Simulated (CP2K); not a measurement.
# CH6FNSn (SMILES [CH3][SnH]([NH2])[F]) at PM3

What is the vertical ionisation energy of CH6FNSn at PM3? 

Program for the calculation: CP2K 2026.2.

1 further run of the same task is left out (it didn't finish). Runs told in other sessions of the task aren't counted.

### 1 The structure to begin with

The species is CH6FNSn (10 atoms), meant as a singlet with charge 0. SMILES: `[CH3][SnH]([NH2])[F]`. The shape is that of a PBE0-D4/def2-TZVP optimisation. This is one conformer, not always the lowest.

Bond lengths: C1–Sn2 2.121 Å, Sn2–N3 2.000 Å, Sn2–F4 1.931 Å, C1–H5 1.090 Å, C1–H6 1.090 Å, C1–H7 1.089 Å, Sn2–H8 1.704 Å, N3–H9 1.008 Å, N3–H10 1.008 Å. Some angles: C1–Sn2–N3 111.9°, C1–Sn2–F4 103.5°, N3–Sn2–F4 105.0°, C1–Sn2–H8 120.3°, N3–Sn2–H8 111.0°, F4–Sn2–H8 103.2°, Sn2–C1–H5 108.9°, Sn2–C1–H6 110.7°, Sn2–C1–H7 109.4°, Sn2–N3–H9 117.9°.

### 2 The energy at PM3

job.inp reads:

```
&GLOBAL
  PROJECT job
  RUN_TYPE ENERGY
  PRINT_LEVEL MEDIUM
&END GLOBAL
&FORCE_EVAL
  METHOD QS
  &DFT
    CHARGE 0
    MULTIPLICITY 1
    &QS
      METHOD PM3
      EPS_DEFAULT 1.0E-10
      &SE
        &COULOMB
          CUTOFF [angstrom] 50
          RC_RANGE [angstrom] 0
        &END COULOMB
        &EXCHANGE
          CUTOFF [angstrom] 50
          RC_RANGE [angstrom] 0
        &END EXCHANGE
      &END SE
    &END QS
    &POISSON
      PERIODIC NONE
      POISSON_SOLVER ANALYTIC
    &END POISSON
    &SCF
      SCF_GUESS ATOMIC
      EPS_SCF 1.0E-06
      MAX_SCF 150
      ADDED_MOS 4
      &DIAGONALIZATION
        ALGORITHM STANDARD
      &END DIAGONALIZATION
      &MIXING
        METHOD DIRECT_P_MIXING
        ALPHA 0.4
      &END MIXING
    &END SCF
    &PRINT
      &MOMENTS
        PERIODIC F
        REFERENCE COM
        MAX_MOMENT 1
      &END MOMENTS
      &MO ON
        ENERGIES T
        OCCUPATION_NUMBERS T
        NDIGITS 6
        &EACH
          QS_SCF 0
        &END EACH
        ADD_LAST NUMERIC
      &END MO
      &HIRSHFELD OFF
      &END HIRSHFELD
    &END PRINT
  &END DFT
  &SUBSYS
    &CELL
      ABC [angstrom] 12.4 12 11.6
      PERIODIC NONE
    &END CELL
    &COORD
      SCALED T
      C    0.40149597   0.58868750   0.56631897
      Sn   0.48300403   0.45443750   0.48542241
      N    0.60677823   0.39934583   0.58012931
      F    0.37848790   0.33516250   0.48881897
      H    0.38793145   0.56772917   0.65660345
      H    0.44914919   0.66483750   0.56090517
      H    0.32391532   0.60165417   0.52434483
      H    0.51735081   0.46233750   0.34339655
      H    0.62270565   0.43888750   0.65490517
      H    0.67608468   0.38044583   0.53913793
    &END COORD
  &END SUBSYS
&END FORCE_EVAL
```

The run is started by

```
OMP_NUM_THREADS=1 cp2k.psmp -i job.inp -o job.out
```

Standard output:

```text
CP2K| version string:                                       CP2K version 2026.2
[...]
 GLOBAL| Method name                                                        CP2K
[...]
 GLOBAL| Run type                                                         ENERGY
[...]
                             - Atoms:                                         10
[...]
                             - Spherical basis functions:                     22
[...]
 Number of electrons:                                                         26
[...]
     1 P_Mix/Diag. 0.40E+00    0.0     0.80628292       -27.7955673253 -2.78E+01
[...]
    19 DIIS/Diag.  0.25E-06    0.0     0.00000075       -32.9054530189 -9.87E-12
  *** SCF run converged in    19 steps ***
  Core-core repulsion energy [eV]:                           1447.08915532351216
  Core Hamiltonian energy [eV]:                             -1466.97263113963027
  Two-electron integral energy [eV]:                        -1751.03887451199557
  Electronic energy [eV]:                                   -2342.49206839562839
  Total energy [eV]:                                         -895.40291307211578
  Atomic reference energy [eV]:                               893.50537529979295
  Heat of formation [kcal/mol]:                               -43.75826402844462
[...]
 SE_DIPOLE| Moment [Debye]         -2.00492461      -3.07903165      -0.13924982
 SE_DIPOLE| Derivative [a.u.]       0.00000000       0.00000000       0.00000000
 ENERGY| Total FORCE_EVAL ( QS ) energy [hartree]            -32.905453018934864
[...]
```

It took 0.28 s on 1 thread of Arm Neoverse V1, shared host.

### 3 The doublet cation

mol.inp reads:

```
&GLOBAL
    PROJECT mol
    RUN_TYPE ENERGY
    PRINT_LEVEL MEDIUM
&END GLOBAL

&FORCE_EVAL
    METHOD Quickstep
    &DFT
        CHARGE 1
        MULTIPLICITY 2
        LSD T
        &QS
            METHOD PM3
            EPS_DEFAULT 1.0E-10
            &SE
                &COULOMB
                    CUTOFF [angstrom] 50
                    RC_RANGE [angstrom] 0
                &END COULOMB
                &EXCHANGE
                    CUTOFF [angstrom] 50
                    RC_RANGE [angstrom] 0
                &END EXCHANGE
            &END SE
        &END QS
        &POISSON
            PERIODIC NONE
            POISSON_SOLVER ANALYTIC
        &END POISSON
        &SCF
            SCF_GUESS ATOMIC
            EPS_SCF 1.0E-06
            MAX_SCF 150
            ADDED_MOS 4
            &DIAGONALIZATION
                ALGORITHM STANDARD
            &END DIAGONALIZATION
            &MIXING
                METHOD DIRECT_P_MIXING
                ALPHA 0.4
            &END MIXING
        &END SCF
        &PRINT
            &MOMENTS
                PERIODIC F
                REFERENCE COM
                MAX_MOMENT 1
            &END MOMENTS
            &MO ON
                ENERGIES T
                OCCUPATION_NUMBERS T
                NDIGITS 6
                &EACH
                    QS_SCF 0
                &END EACH
                ADD_LAST NUMERIC
            &END MO
            &HIRSHFELD OFF
            &END HIRSHFELD
        &END PRINT
    &END DFT
    &SUBSYS
        &CELL
            ABC 12.4 12 11.6
            PERIODIC NONE
        &END CELL
        &COORD
            SCALED T
            C    0.40149597   0.58868750   0.56631897
            Sn   0.48300403   0.45443750   0.48542241
            N    0.60677823   0.39934583   0.58012931
            F    0.37848790   0.33516250   0.48881897
            H    0.38793145   0.56772917   0.65660345
            H    0.44914919   0.66483750   0.56090517
            H    0.32391532   0.60165417   0.52434483
            H    0.51735081   0.46233750   0.34339655
            H    0.62270565   0.43888750   0.65490517
            H    0.67608468   0.38044583   0.53913793
        &END COORD
    &END SUBSYS
&END FORCE_EVAL
```

The run is started by

```
OMP_NUM_THREADS=1 cp2k.psmp mol.inp > mol.out
```

Standard output:

```text
CP2K| version string:                                       CP2K version 2026.2
[...]
 GLOBAL| Method name                                                        CP2K
[...]
 GLOBAL| Run type                                                         ENERGY
[...]
                             - Atoms:                                         10
[...]
                             - Spherical basis functions:                     22
[...]
 Number of electrons:                                                         13
[...]
     1 P_Mix/Diag. 0.40E+00    0.0     0.45258728       -27.3570568798 -2.74E+01
[...]
    24 DIIS/Diag.  0.12E-06    0.0     0.00000055       -32.5704087165 -4.25E-12
  *** SCF run converged in    24 steps ***
  Core-core repulsion energy [eV]:                           1447.08915532351216
  Core Hamiltonian energy [eV]:                             -1426.33868412794368
  Two-electron integral energy [eV]:                        -1814.07273029260773
  Electronic energy [eV]:                                   -2333.37504927424743
  Total energy [eV]:                                         -886.28589395073539
  Atomic reference energy [eV]:                               893.50537529979295
  Heat of formation [kcal/mol]:                               166.48520816203825
[...]
 SE_DIPOLE| Moment [Debye]         -6.58643313      -1.42537132      -3.07843635
 SE_DIPOLE| Derivative [a.u.]       0.00000000       0.00000000       0.00000000
 ENERGY| Total FORCE_EVAL ( QS ) energy [hartree]            -32.570408716541408
[...]
```

Run time: 0.32 s. Hardware: 1 thread of Arm Neoverse V1, shared host.

### 4 Summary of results

Level: PM3.

```
                                          quantity           value
                     singlet CH6FNSn: total energy    -32.90545 Eh
                    singlet CH6FNSn: dipole moment          3.68 D
                      singlet CH6FNSn: HOMO energy        -9.89 eV
                      singlet CH6FNSn: LUMO energy        -0.82 eV
                    singlet CH6FNSn: HOMO–LUMO gap         9.07 eV
                singlet CH6FNSn: heat of formation  -43.8 kcal/mol
                      doublet cation: total energy    -32.57041 Eh
doublet cation: HOMO energy (highest over α and β)       -16.54 eV
 doublet cation: LUMO energy (lowest over α and β)        -8.49 eV
                 doublet cation: heat of formation  166.5 kcal/mol
vertical ionisation energy (to the doublet cation)        9.117 eV
```

**Reading.** The vertical ionisation energy comes to 9.12 eV (880 kJ/mol).
